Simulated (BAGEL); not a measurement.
# HF/3-21G (density fitting with cc-pvqz-jkfit) run of C2HF5 (pentafluoroethane)

Aim: the vertical singlet–triplet gap of C2HF5 (pentafluoroethane) at HF/3-21G (density fitting with cc-pvqz-jkfit), from 2 runs. 

The results are computed with BAGEL 1.2.2.

## 1. The system as given

C2HF5: 8 atoms, total charge 0, spin state singlet. SMILES: `FC(F)C(F)(F)F`. The shape is that of a PBE0-D4/def2-TZVP optimisation.

Bond lengths: F1–C2 1.342 Å, C2–F3 1.342 Å, C2–C4 1.535 Å, C4–F5 1.331 Å, C4–F6 1.325 Å, C4–F7 1.331 Å, C2–H8 1.094 Å. Some angles: F1–C2–F3 109.0°, F1–C2–C4 109.0°, F3–C2–C4 109.0°, C2–C4–F5 109.6°, C2–C4–F6 111.5°, C2–C4–F7 109.6°, F5–C4–F6 108.8°, F5–C4–F7 108.5°, F6–C4–F7 108.8°, F1–C2–H8 109.7°.

## 2. A single-point energy at HF/3-21G (density fitting with cc-pvqz-jkfit)

The input, input.json:

```json
{ "bagel": [

{
  "title": "molecule",
  "basis": "3-21g",
  "df_basis": "cc-pvqz-jkfit",
  "angstrom": true,
  "geometry": [
    { "atom": "F", "xyz": [       1.108900,      -0.553860,       1.234420 ] },
    { "atom": "C", "xyz": [       0.191970,      -0.710550,       0.267130 ] },
    { "atom": "F", "xyz": [      -0.910270,      -1.264250,       0.795780 ] },
    { "atom": "C", "xyz": [      -0.167930,       0.666540,      -0.306450 ] },
    { "atom": "F", "xyz": [       0.918210,       1.227580,      -0.833280 ] },
    { "atom": "F", "xyz": [      -0.654150,       1.470010,       0.628030 ] },
    { "atom": "F", "xyz": [      -1.077870,       0.524920,      -1.267700 ] },
    { "atom": "H", "xyz": [       0.591130,      -1.360390,      -0.517920 ] }
  ]
},

{ "title": "hf" },

{ "title": "print", "file": "orbitals.molden", "orbitals": true }

]}
```

Command:

```bash
$ BAGEL_NUM_THREADS=1 BAGEL input.json > input.out
```

The log of the run:

```text
* using 1 threads per process

  ===============================================================
  ===============================================================

  *** Geometry ***

  { "atom" : "F", "xyz" : [      2.095517,     -1.046644,      2.332716 ] },
  { "atom" : "C", "xyz" : [      0.362771,     -1.342745,      0.504803 ] },
  { "atom" : "F", "xyz" : [     -1.720161,     -2.389086,      1.503806 ] },
  { "atom" : "C", "xyz" : [     -0.317342,      1.259578,     -0.579107 ] },
  { "atom" : "F", "xyz" : [      1.735165,      2.319790,     -1.574671 ] },
  { "atom" : "F", "xyz" : [     -1.236164,      2.777916,      1.186805 ] },
  { "atom" : "F", "xyz" : [     -2.036879,      0.991955,     -2.395606 ] },
  { "atom" : "H", "xyz" : [      1.117074,     -2.570765,     -0.978727 ] },

  Number of auxiliary basis functions:      793

  Since a DF basis is specified, we compute 2- and 3-index integrals:
    o Being stored without compression. Storage requirement is 0.027 GB

  Number of basis functions:       65
  Number of electrons      :       58

    * METHOD: MOLECULE                             0.65

  *** RHF ***

  === Nuclear Repulsion ===
   360.7080805058

      * DIIS with orbital gradients will be used.

  === RHF iteration (3-21g) ===
      0       -570.09777175          0.03118825           0.15
      1       -570.30811480          0.01938920           0.14
      2       -570.40684353          0.00144455           0.14
      3       -570.40832149          0.00025498           0.14
      4       -570.40837623          0.00009033           0.14
      5       -570.40838042          0.00002553           0.13
      6       -570.40838080          0.00000384           0.13
      7       -570.40838082          0.00000101           0.13
      8       -570.40838082          0.00000033           0.13
      9       -570.40838082          0.00000011           0.13
     10       -570.40838082          0.00000004           0.14
     11       -570.40838082          0.00000001           0.13
    * SCF iteration converged.

    * Permanent dipole moment:
           (   -0.282518,     0.495199,     0.498308) a.u.

    * METHOD: HF                                   1.86

    * METHOD: PRINT                                0.01

  ===============================================================
```

Wall time 2.7 s (1 thread of Arm Neoverse V1, shared host); peak memory 0.14 GiB.

## 3. The triplet at the same level

The input, calc.json:

```json
{ "bagel": [

{
  "title": "molecule",
  "basis": "3-21g",
  "df_basis": "cc-pvqz-jkfit",
  "angstrom": "true",
  "geometry": [
    { "atom": "F", "xyz": [    1.108900,   -0.553860,    1.234420 ] },
    { "atom": "C", "xyz": [    0.191970,   -0.710550,    0.267130 ] },
    { "atom": "F", "xyz": [   -0.910270,   -1.264250,    0.795780 ] },
    { "atom": "C", "xyz": [   -0.167930,    0.666540,   -0.306450 ] },
    { "atom": "F", "xyz": [    0.918210,    1.227580,   -0.833280 ] },
    { "atom": "F", "xyz": [   -0.654150,    1.470010,    0.628030 ] },
    { "atom": "F", "xyz": [   -1.077870,    0.524920,   -1.267700 ] },
    { "atom": "H", "xyz": [    0.591130,   -1.360390,   -0.517920 ] }
  ]
},
{ "title": "uhf", "nopen": 2 },
{ "title": "print", "file": "orbitals.molden", "orbitals": "true" }

]}
```

Command:

```bash
$ BAGEL_NUM_THREADS=1 BAGEL calc.json > calc.out
```

The log of the run:

```text
* using 1 threads per process

  ===============================================================
  ===============================================================

  *** Geometry ***

  { "atom" : "F", "xyz" : [      2.095517,     -1.046644,      2.332716 ] },
  { "atom" : "C", "xyz" : [      0.362771,     -1.342745,      0.504803 ] },
  { "atom" : "F", "xyz" : [     -1.720161,     -2.389086,      1.503806 ] },
  { "atom" : "C", "xyz" : [     -0.317342,      1.259578,     -0.579107 ] },
  { "atom" : "F", "xyz" : [      1.735165,      2.319790,     -1.574671 ] },
  { "atom" : "F", "xyz" : [     -1.236164,      2.777916,      1.186805 ] },
  { "atom" : "F", "xyz" : [     -2.036879,      0.991955,     -2.395606 ] },
  { "atom" : "H", "xyz" : [      1.117074,     -2.570765,     -0.978727 ] },

  Number of auxiliary basis functions:      793

  Since a DF basis is specified, we compute 2- and 3-index integrals:
    o Being stored without compression. Storage requirement is 0.027 GB

  Number of basis functions:       65
  Number of electrons      :       58

    * METHOD: MOLECULE                             0.71

  *** Open-shell HF ***

  === Nuclear Repulsion ===
   360.7080805058

      * DIIS with orbital gradients will be used.

  === UHF iteration (3-21g) ===
      0       -569.64991483          0.05998408           0.30
      1       -569.84459855          0.04054571           0.31
      2       -569.91619773          0.02557227           0.29
      3       -569.96173757          0.00115888           0.29
      4       -569.96248751          0.00059057           0.30
      5       -569.96279018          0.00042015           0.29
      6       -569.96299440          0.00025490           0.28
      7       -569.96310159          0.00012563           0.27
      8       -569.96312040          0.00004913           0.28
      9       -569.96312397          0.00003266           0.29
     10       -569.96312545          0.00002466           0.27
     11       -569.96312645          0.00002049           0.31
     12       -569.96312745          0.00001631           0.29
     13       -569.96312831          0.00001185           0.30
     14       -569.96312876          0.00000681           0.30
     15       -569.96312888          0.00000397           0.28
     16       -569.96312891          0.00000272           0.28
     17       -569.96312892          0.00000164           0.30
     18       -569.96312893          0.00000127           0.30
     19       -569.96312893          0.00000111           0.30
     20       -569.96312893          0.00000108           0.35
     21       -569.96312894          0.00000109           0.33
     22       -569.96312893          0.00000105           0.31
     23       -569.96312893          0.00000096           0.32
     24       -569.96312893          0.00000087           0.31
     25       -569.96312893          0.00000084           0.29
     26       -569.96312893          0.00000083           0.28
     27       -569.96312893          0.00000084           0.28
     28       -569.96312893          0.00000084           0.30
     29       -569.96312892          0.00000080           0.29
     30       -569.96312892          0.00000077           0.31
     31       -569.96312892          0.00000075           0.30
     32       -569.96312892          0.00000065           0.30
     33       -569.96312892          0.00000055           0.33
     34       -569.96312892          0.00000044           0.32
     35       -569.96312892          0.00000036           0.31
     36       -569.96312892          0.00000029           0.32
     37       -569.96312892          0.00000027           0.31
     38       -569.96312892          0.00000027           0.32
     39       -569.96312892          0.00000027           0.34
     40       -569.96312892          0.00000026           0.31
     41       -569.96312892          0.00000026           0.30
     42       -569.96312892          0.00000026           0.33
     43       -569.96312892          0.00000026           0.31
     44       -569.96312892          0.00000024           0.30
     45       -569.96312892          0.00000018           0.28
     46       -569.96312892          0.00000013           0.29
     47       -569.96312892          0.00000010           0.28
     48       -569.96312892          0.00000004           0.29
     49       -569.96312892          0.00000003           0.28
     50       -569.96312892          0.00000002           0.28
     51       -569.96312892          0.00000002           0.30
     52       -569.96312892          0.00000002           0.29
     53       -569.96312892          0.00000002           0.31
     54       -569.96312892          0.00000001           0.29
     55       -569.96312892          0.00000001           0.33
     56       -569.96312892          0.00000001           0.31
    * SCF iteration converged.

    * S^2 (UHF) is 2.0160

    * Permanent dipole moment:
           (   -0.252627,     0.476340,     0.390638) a.u.

    * METHOD: UHF                                 17.35

    * METHOD: PRINT                                0.01

  ===============================================================
```

It took 18 s on 1 thread of Arm Neoverse V1, shared host; peak memory 0.14 GiB.

## 4. Results

At HF/3-21G (density fitting with cc-pvqz-jkfit):

```
                                        quantity          value
                           singlet: total energy  -570.40838 Eh
                          singlet: dipole moment         1.92 D
                            singlet: HOMO energy      -14.88 eV
                            singlet: LUMO energy        6.87 eV
                          singlet: HOMO–LUMO gap       21.75 eV
                           triplet: total energy  -569.96313 Eh
                          triplet: dipole moment         1.69 D
                                   triplet: ⟨S²⟩          2.016
vertical energy of the triplet above the singlet      12.116 eV
```

At this shape the triplet lies 12.12 eV (279 kcal/mol) above the singlet.
